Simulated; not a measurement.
# YSe (rocksalt): exact exchange against the cheap answer (a further series)

Aim: see how the gap and pressure of YSe (rocksalt) move with the amount and range of exact exchange, and what each run costs.

Program: an electronic-structure code. Level of theory: DFT at several levels, plane waves, PAW. These are calculated values, not measurements.

### 1 The starting structure

Symmetry: Fm-3m, No. 225, cubic system. Conventional cell: a = 5.750 Å, b = 5.750 Å, c = 5.750 Å, α = 90.00°, β = 90.00°, γ = 90.00°. Around Y (site symmetry m-3m) lie 6 Se at 2.88 Å. Around Se (site symmetry m-3m) lie 6 Y at 2.88 Å.

As a file:

```cif
data_structure
_symmetry_space_group_name_H-M 'Fm-3m'
_symmetry_Int_Tables_number 225
_cell_length_a 5.7500
_cell_length_b 5.7500
_cell_length_c 5.7500
_cell_angle_alpha 90.000
_cell_angle_beta 90.000
_cell_angle_gamma 90.000
_cell_volume 190.11
loop_
_atom_site_label
_atom_site_type_symbol
_atom_site_symmetry_multiplicity
_atom_site_Wyckoff_symbol
_atom_site_fract_x
_atom_site_fract_y
_atom_site_fract_z
_atom_site_occupancy
Y1 Y 4 b 0.50000 0.00000 0.00000 1
Se1 Se 4 a 0.00000 0.00000 0.00000 1
```

At PBE, an earlier run found 0.92 GPa for this cell of 23.764 Å³/atom (8×8×8 mesh), no gap.

The cell stays fixed from here on.

Levels to run, all on a 6×6×6 mesh: HSE06 form (fraction 0.45, screening 0.3 Å⁻¹); CAM-B3LYP; PBE0 form (fraction 0.5). Hardware: 4 threads of Arm Neoverse V2, shared host.

An earlier series ran PBE on this mesh: volume 23.764 Å³/atom, pressure 0.81 GPa, no gap.

### 2 HSE06 form (fraction 0.45, screening 0.3 Å⁻¹)

Input file input.yaml:

```yaml
crystal:
  lattice:
    - [0.0, 2.8750011342, 2.8750011342]
    - [2.8750011342, 0.0, 2.8750011342]
    - [2.8750011342, 2.8750011342, 0.0]
  atoms:
    - { symbol: "Y", position: [0.5, 0.5, 0.5] }
    - { symbol: Se, position: [0.0, 0.0, 0.0] }
basis:
  ecutwfc: 420
  ecutrho_ratio: 4
kpoints:
  mp_grid: { grid: [6, 6, 6] }
hamiltonian:
  xc: { preset: hse06, exx: { coeff: 0.45, omega: 0.3 } }
scf:
  occupations: { method: gaussian, width: 0.05 }
  n_extra_bands: 9
output:
  forces: true
  stress: true
  eigenvalues: true
  populations: true
  dos: { projected: true, de: 0.02 }
```

The run is started by

```sh
$ dft run input.yaml --threads 4 --pin off --max-ram 8192MiB --backend cpu --events-out ev --progress --plain --runs-dir out
```

What it wrote:

```text
Warning: output.stress: scf.convergence.dr2_threshold = 1e-7 eV (the SCF's general default) is looser than the 2e-10 eV advised for a printed stress (1e-10 eV for each atom of the cell: 2). What an SCF threshold leaves in a stress goes as its square root, and in the free energy as the threshold itself, and one threshold admits the most on a small cell: of the crystals measured, under no hybrid functional and no lock of the moments, on runs that ended without the residual-converged pass, on stresses that held no estimate of that error, the worst erred by over 100 MPa in a component at 1e-7 eV an atom and by under 5 at 1e-10. Set scf.convergence.dr2_threshold to 2e-10 eV or tighter. The threshold is an SCF's pass mark: one that does not reach it within its budget of iterations ends unconverged, or closes short of it on a stop that the run arms, and scf.convergence.dr2_threshold's page says what that costs each kind of run
Warning: output.stress: scf.exx.energy_threshold = 1e-6 eV is looser than the 2e-8 eV advised for a stress under a hybrid functional (1e-8 eV for each atom of the cell: 2). Every SCF of the exchange loop can meet its threshold on dr2 while the loop round them stops early: no threshold on dr2 bounds what that leaves in the stress. Set scf.exx.energy_threshold to 2e-8 eV or tighter. The threshold is the loop's pass mark: a loop that does not reach it within its budget of cycles ends unconverged, and scf.exx.energy_threshold's page has the law
Warning: RAYON_NUM_THREADS=4 ignored (pool sized by the plan → 4); use --threads N
scf.n_extra_bands = 9 over 14 filled bands (N_el = 27.0): the run solves 23 bands
Engine: dft, aarch64-unknown-linux-gnu
Pseudopotentials: kind: paw
Pseudopotential: Y, paw, valence charge 11, recommended cutoff 420 eV (normal), Y.paw
Pseudopotential: Se, paw, valence charge 16, recommended cutoff 420 eV (normal), Se.paw
Functional definition: unnamed
  parameter a_1 = 0.45
  parameter omega_1 = 0.3/angstrom
  exchange = pbe_x + (-a_1)*pbe_x_sr(omega_1) + a_1*exact_x_sr(omega_1)
  correlation = pbe_c
Crystal: 2 atoms, lattice volume = 47.527 Å³
Basis set: ecut = 420 eV, 941 PW (Γ), exchange–correlation on 60×60×60 points (8 copies of the dense FFT grid, shifted against one another)
Bands: 23, of which v1, the nominal top of the filled ones, is band 14 counted from 1 (13 counted from 0)
Symmetry: 48 space group operations
Space group: Fm-3m (ITA 225), of the structure as read, at distance tolerance 3.6e-5 Å
k-points: 16 of 216
Non-local potential: Y, projectors of the file, l = 0: 3, l = 1: 2, l = 2: 2, l = 3: 1
Non-local potential: Se, projectors of the file, l = 0: 2, l = 1: 2, l = 2: 3, l = 3: 1
PAW form: soft (Blöchl's): semilocal exchange-correlation on the pseudo side does not see the compensation charge
PAW frozen core: Y, regenerated for the run's functional, and the local potential with it (the file was generated under x = pbe(κ = 0.804, μ = 0.2195149727645171), c = pbe(β = 0.06672455060314922))
PAW frozen core: Se, regenerated for the run's functional, and the local potential with it (the file was generated under x = pbe(κ = 0.804, μ = 0.2195149727645171), c = pbe(β = 0.06672455060314922))
PAW one-centre angular grid: Y, 590 points (default); XC on 64 Gauss nodes
PAW one-centre angular grid: Se, 590 points (default); XC on 64 Gauss nodes
Initial density: superposition of atomic densities (neutral atoms: chi_scale 0, normalization atom), corrected by the library's trained network
Initial wavefunctions: pseudopotential atomic-orbital guess
Functional: x = pbe(κ = 0.804, μ = 0.2195149727645171), c = pbe(β = 0.06672455060314922), warm-up for x = pbe(κ = 0.804, μ = 0.2195149727645171) + 0.45 (exact − pbe) at short range (hse, ω = 0.3 Å⁻¹), c = pbe(β = 0.06672455060314922)
SCF iter   1: F=—  HF=-9321.329499 eV  |F-HF|=—  |Δ(HF+E_count)|=         —  Δρ=1.81e-3  dr2=1.46e-3  ethr=1.77e-3  ⟨swp⟩=7.1  Hψ=1549  notcnv=0
preconditioner: auto → none  [insulator: Δε(μ)=0.265 eV  Ē_g=11.734 eV  σ=0.050 eV  W_gap=0.75  n_scr=14 (ndim 8)  ℏωp=16.2 eV  f_vac=0.000  D(μ)=0.67/eV (n_scr^D=0)]
iter 2 solved again at ethr=4.21e-7 eV; its pass at ethr=5.39e-6 eV (dr2=1.14e-4 eV) is discarded
SCF iter   2: F=—  HF=-9321.328865 eV  |F-HF|=—  |Δ(HF+E_count)|=   6.34e-4  Δρ=5.12e-4  dr2=1.13e-4  ethr=4.21e-7  ⟨swp⟩=2.1  Hψ=1522  notcnv=0  defer=1
SCF iter   3: F=—  HF=-9321.328844 eV  |F-HF|=—  |Δ(HF+E_count)|=   2.11e-5  Δρ=1.03e-4  dr2=2.36e-6  ethr=4.18e-7  ⟨swp⟩=3.1  Hψ=666  notcnv=0  defer=1
SCF iter   4: F=—  HF=-9321.328847 eV  |F-HF|=—  |Δ(HF+E_count)|=   3.53e-6  Δρ=3.38e-5  dr2=1.36e-7  ethr=8.73e-9  ⟨swp⟩=3.0  Hψ=711  notcnv=0
SCF iter   5: F=—  HF=-9321.328848 eV  |F-HF|=—  |Δ(HF+E_count)|=   6.41e-7  Δρ=2.06e-6  dr2=7.78e-10  ethr=5.05e-10  ⟨swp⟩=3.1  Hψ=743  notcnv=0
SCF iter   6: F=-9321.328848 eV  HF=-9321.328848 eV  |F-HF|=7.09e-11  |Δ(HF+E_count)|=   2.32e-9  Δρ=2.48e-7  dr2=3.42e-11  ethr=2.88e-12  ⟨swp⟩=4.1  Hψ=887  notcnv=0
SCF 1 converged in 6 iterations: F = -9321.328848 eV  dr2 = 3.42e-11
Initial density: handed on by an earlier stage of this run
Initial wavefunctions: those handed on with the density
Functional: x = pbe(κ = 0.804, μ = 0.2195149727645171) + 0.45 (exact − pbe) at short range (hse, ω = 0.3 Å⁻¹), c = pbe(β = 0.06672455060314922)
Exchange kernel: α = 0.4500, screened, ω = 0.3000 Å⁻¹, Wigner–Seitz truncation, v(0) = 502.6424 eV·Å³, q-mesh 6×6×6, nearest image of the exchange supercell L = 24.40 Å, pair-density grid 15×15×15, without the augmentation charges, whose exchange is taken in its separable form by FFT convolution over the k-point mesh (sized by the pseudopotential files, 24×24×24 at the most), smooth part of the exact exchange by density-matrix convolution
Frozen-core exchange: fock
iter 1 solved again at ethr=1.96e-4 eV; its pass at ethr=1.00e-1 eV (dr2=5.28e-2 eV) is discarded
SCF iter   1: F=—  HF=-9328.917725 eV  |F-HF|=—  |Δ(HF+E_count)|=         —  Δρ=7.73e-3  dr2=6.04e-2  ethr=1.96e-4  ⟨swp⟩=4.1  Hψ=1792  notcnv=0
preconditioner: auto → none  [insulator: Δε(μ)=0.326 eV  Ē_g=11.431 eV  σ=0.050 eV  W_gap=0.75  n_scr=14 (ndim 8)  ℏωp=14.3 eV  f_vac=0.000  D(μ)=0.67/eV (n_scr^D=0)]
SCF iter   2: F=—  HF=-9328.881563 eV  |F-HF|=—  |Δ(HF+E_count)|=   3.62e-2  Δρ=3.89e-3  dr2=6.21e-3  ethr=1.96e-4  ⟨swp⟩=3.0  Hψ=994  notcnv=0
[... 2 lines left out ...]
SCF iter   5: F=—  HF=-9328.897867 eV  |F-HF|=—  |Δ(HF+E_count)|=   7.19e-5  Δρ=1.10e-4  dr2=6.52e-5  ethr=7.48e-7  ⟨swp⟩=2.3  Hψ=592  notcnv=0
SCF iter   6: F=—  HF=-9328.898226 eV  |F-HF|=—  |Δ(HF+E_count)|=   3.59e-4  Δρ=1.87e-4  dr2=3.06e-5  ethr=8.08e-9  ⟨swp⟩=4.1  Hψ=1170  notcnv=0
SCF iter   7: F=-9328.898213 eV  HF=-9328.898213 eV  |F-HF|=6.02e-8  |Δ(HF+E_count)|=   1.25e-5  Δρ=1.97e-5  dr2=2.91e-6  ethr=8.08e-9  ⟨swp⟩=3.2  Hψ=831  notcnv=0
SCF 2 stopped early in 7 iterations: F = -9328.898213 eV  dr2 = 2.91e-6
hybrid outer 1: dexx = +2.146e-2 eV, tail = 4.31e-4 eV
Exchange kernel: α = 0.4500, screened, ω = 0.3000 Å⁻¹, Wigner–Seitz truncation, v(0) = 502.6424 eV·Å³, q-mesh 6×6×6, nearest image of the exchange supercell L = 24.40 Å, pair-density grid 15×15×15, without the augmentation charges, whose exchange is taken in its separable form by FFT convolution over the k-point mesh (sized by the pseudopotential files, 24×24×24 at the most), smooth part of the exact exchange by density-matrix convolution
Frozen-core exchange: fock
SCF iter   1: F=—  HF=-9328.899148 eV  |F-HF|=—  |Δ(HF+E_count)|=         —  Δρ=1.64e-4  dr2=3.81e-6  ethr=7.98e-6  ⟨swp⟩=3.1  Hψ=758  notcnv=0
preconditioner: auto → none  [insulator: Δε(μ)=0.325 eV  Ē_g=11.329 eV  σ=0.050 eV  W_gap=0.75  n_scr=14 (ndim 8)  ℏωp=14.3 eV  f_vac=0.000  D(μ)=0.67/eV (n_scr^D=0)]
SCF iter   2: F=—  HF=-9328.899147 eV  |F-HF|=—  |Δ(HF+E_count)|=   8.88e-7  Δρ=7.05e-5  dr2=9.37e-7  ethr=1.27e-8  ⟨swp⟩=4.0  Hψ=842  notcnv=0
SCF iter   3: F=—  HF=-9328.899147 eV  |F-HF|=—  |Δ(HF+E_count)|=   2.45e-7  Δρ=1.12e-5  dr2=3.03e-7  ethr=2.01e-9  ⟨swp⟩=3.0  Hψ=617  notcnv=0
SCF iter   4: F=—  HF=-9328.899148 eV  |F-HF|=—  |Δ(HF+E_count)|=   1.39e-6  Δρ=9.88e-6  dr2=2.84e-8  ethr=5.09e-11  ⟨swp⟩=4.4  Hψ=1239  notcnv=0
SCF iter   5: F=-9328.899148 eV  HF=-9328.899148 eV  |F-HF|=7.89e-10  |Δ(HF+E_count)|=   2.13e-8  Δρ=1.11e-6  dr2=2.35e-9  ethr=5.09e-11  ⟨swp⟩=3.0  Hψ=734  notcnv=0
SCF 3 converged in 5 iterations: F = -9328.899148 eV  dr2 = 2.35e-9
  Residual-converged pass: ⟨swp⟩=2.0  Hψ=564  notcnv=0  max |occ|·‖R‖ = 2.4e-6 eV (tolerance 2.4e-6 eV)  dr2=2.35e-9  dr2_onsite=1.23e-9  max |Δocc| = 1.1e-26
hybrid outer 2: dexx = +2.857e-6 eV, tail = 1.55e-7 eV, Δε = 4.75e-3 eV (about 2.03e-4 eV left of the loop's levels)
Exchange kernel: α = 0.4500, screened, ω = 0.3000 Å⁻¹, Wigner–Seitz truncation, v(0) = 502.6424 eV·Å³, q-mesh 6×6×6, nearest image of the exchange supercell L = 24.40 Å, pair-density grid 15×15×15, without the augmentation charges, whose exchange is taken in its separable form by FFT convolution over the k-point mesh (sized by the pseudopotential files, 24×24×24 at the most), smooth part of the exact exchange by density-matrix convolution
Frozen-core exchange: fock
SCF iter   1: F=—  HF=-9328.899150 eV  |F-HF|=—  |Δ(HF+E_count)|=         —  Δρ=8.44e-6  dr2=9.80e-9  ethr=2.87e-9  ⟨swp⟩=5.1  Hψ=898  notcnv=0
SCF iter   2: F=-9328.899150 eV  HF=-9328.899150 eV  |F-HF|=9.64e-11  |Δ(HF+E_count)|=   5.44e-9  Δρ=1.16e-6  dr2=5.57e-10  ethr=3.41e-11  ⟨swp⟩=4.0  Hψ=760  notcnv=0
SCF 4 converged in 2 iterations: F = -9328.899150 eV  dr2 = 5.57e-10
  Residual-converged pass: ⟨swp⟩=2.0  Hψ=560  notcnv=0  max |occ|·‖R‖ = 2.2e-6 eV (tolerance 2.4e-6 eV)  dr2=5.55e-10  dr2_onsite=4.70e-10  max |Δocc| = 4.2e-27
hybrid outer 3: dexx = +5.383e-9 eV, tail = 2.38e-9 eV, Δε = 2.61e-4 eV (about 3.53e-5 eV left of the loop's levels), ΔF = 1.47e-29 eV/Å (tail 1.02e-29)
hybrid SCF converged: 3 outer / 14 inner (+6 warm-up), last move |dexx| = 5.38e-9 eV, tail = 2.38e-9 eV
Stability not checked: this state was not tested for a lower state beside it, because the functional holds exact exchange (a hybrid, or Hartree-Fock), whose exchange loop this test does not read (fock_operator; see scf.lower_state_search)
Free energy (F): -9328.899150 eV
Frozen-core exchange: fock
Harris-Foulkes:  -9328.899150 eV  (|F-HF|=9.64e-11)
Internal energy: -9328.898318 eV  (E = F + TS)
E sigma→0 (E₀):  -9328.898734 eV
Entropy (-TS):   -0.000832 eV (-0.416 meV/atom)
Fermi energy:    13.108875 eV
--- Per-component energies (eV) ---
  E_band       = -550.039125
  E_kinetic    = 424.289664
  E_local      = -2895.823073  (includes V_loc(G=0)·N_el)
  E_nonlocal   = -547.803593
  E_hartree    = 1357.407878
  E_xc         = -186.114416
  E_vxc        = -196.087540  (∫ρ·V_xc dr)
  E_exx        = -163.832293  (= α·E_x^exact, valence–valence)
  E_paw        = -4669.796692  (= ΣΔE_a)
  E_vpaw       = 278.234301  (= ΣTr[D̂ρ^β])
  E_aug_tail   = -0.000574  (compensation charges beyond the density's cutoff)
  E_ewald      = -2644.624043
  E_core_change = -2.601177  (= ΣΔE_core)
  E_smearing   = -0.000832  (= −TS)
  E_closure    = 0.000001  (closes the sum)
  Σ components = -9328.899150   (vs F -9328.899150, Δ=1.82e-12)
--- Forces (eV/Å), atoms counted from 1 ---
  atom   1  Y      0.00000000    -0.00000000    -0.00000000
  atom   2  Se    -0.00000000     0.00000000     0.00000000
  max |Σ_I F_I| component: 2.66e-29 eV/Å
--- Stress (GPa, compression-positive) ---
       -1.254049       0.000000      -0.000000
       -0.000000      -1.254049      -0.000000
        0.000000      -0.000000      -1.254049
  P = ⅓ Tr σ = -1.2540 GPa (-12.540 kbar)
--- Band table (eV; the first three rows and the last of 16) ---
  k-point 0: bands = ["-43.5048", "-43.5048", "-43.5006", "-43.5006", "-43.5006", "-36.6061", "-14.1863", "-14.1863", "-14.1863", "-5.1134", "8.8570", "8.8570", "8.8570", "12.9000", "12.9000", "12.9000", "13.9362", "13.9362", "14.0670", "19.4387", "26.1728", "26.1728", "26.1728"]
  k-point 1: bands = ["-43.5047", "-43.5047", "-43.5005", "-43.5005", "-43.5005", "-36.6007", "-14.2824", "-14.1905", "-14.1905", "-4.8188", "7.3604", "8.1715", "8.1715", "13.0850", "13.4440", "13.4440", "15.1328", "15.1328", "15.6200", "20.5877", "23.5607", "24.2510", "24.2510"]
  k-point 2: bands = ["-43.5047", "-43.5047", "-43.5004", "-43.5004", "-43.5004", "-36.5899", "-14.4656", "-14.1986", "-14.1986", "-4.1800", "5.3594", "7.2347", "7.2347", "13.6806", "14.7619", "14.7619", "17.1212", "17.5948", "17.5948", "21.1113", "21.2647", "21.2647", "24.6663"]
  k-point 15: bands = ["-43.5050", "-43.5046", "-43.5005", "-43.5003", "-43.5002", "-36.5758", "-14.4079", "-14.3273", "-14.3015", "-4.1755", "6.1949", "6.7940", "6.9491", "12.4078", "15.5209", "15.6670", "16.7576", "16.9480", "18.5703", "20.9552", "22.3854", "23.2128", "25.0548"]
--- Löwdin populations: 2 sites ---
  site symbol       q [e]
     0      Y     10.5618
     1     Se     16.3495
  spilling = 0.003285 (of n_electrons = 27.000000)
```

Wall time 14 s (4 threads of Arm Neoverse V2, shared host); peak memory 1.5 GiB.

Result: volume 23.764 Å³/atom, pressure -1.25 GPa, a metal on this mesh.

States per cell in windows of 1 eV (zero at the Fermi level), total and by projection:

```tsv
from	to	total	Y 4d	Se 4p	Y 5s
-7	-6	1.97	0.41	1.49	0.03
-6	-5	2.10	0.39	1.67	0.00
-5	-4	0.17	0.02	0.15	0.00
-4	-3	0.00	0.00	0.00	0.00
-3	-2	0.02	0.02	0.00	0.00
-2	-1	0.26	0.22	0.02	0.00
-1	0	0.65	0.54	0.06	0.01
0	1	1.19	0.92	0.08	0.05
1	2	1.24	0.99	0.05	0.06
2	3	2.66	2.06	0.16	0.17
3	4	3.27	2.13	0.24	0.37
4	5	1.15	0.52	0.13	0.11
5	6	1.08	0.27	0.12	0.15
```

Below -7 eV the file holds 1.8 more states, down to its end at -10 eV.

The projection uses the shells of the potentials' files: it has no valence p orbitals on Y, so such weight is missing from the shares.

(Part 1 of 3 ends here.)
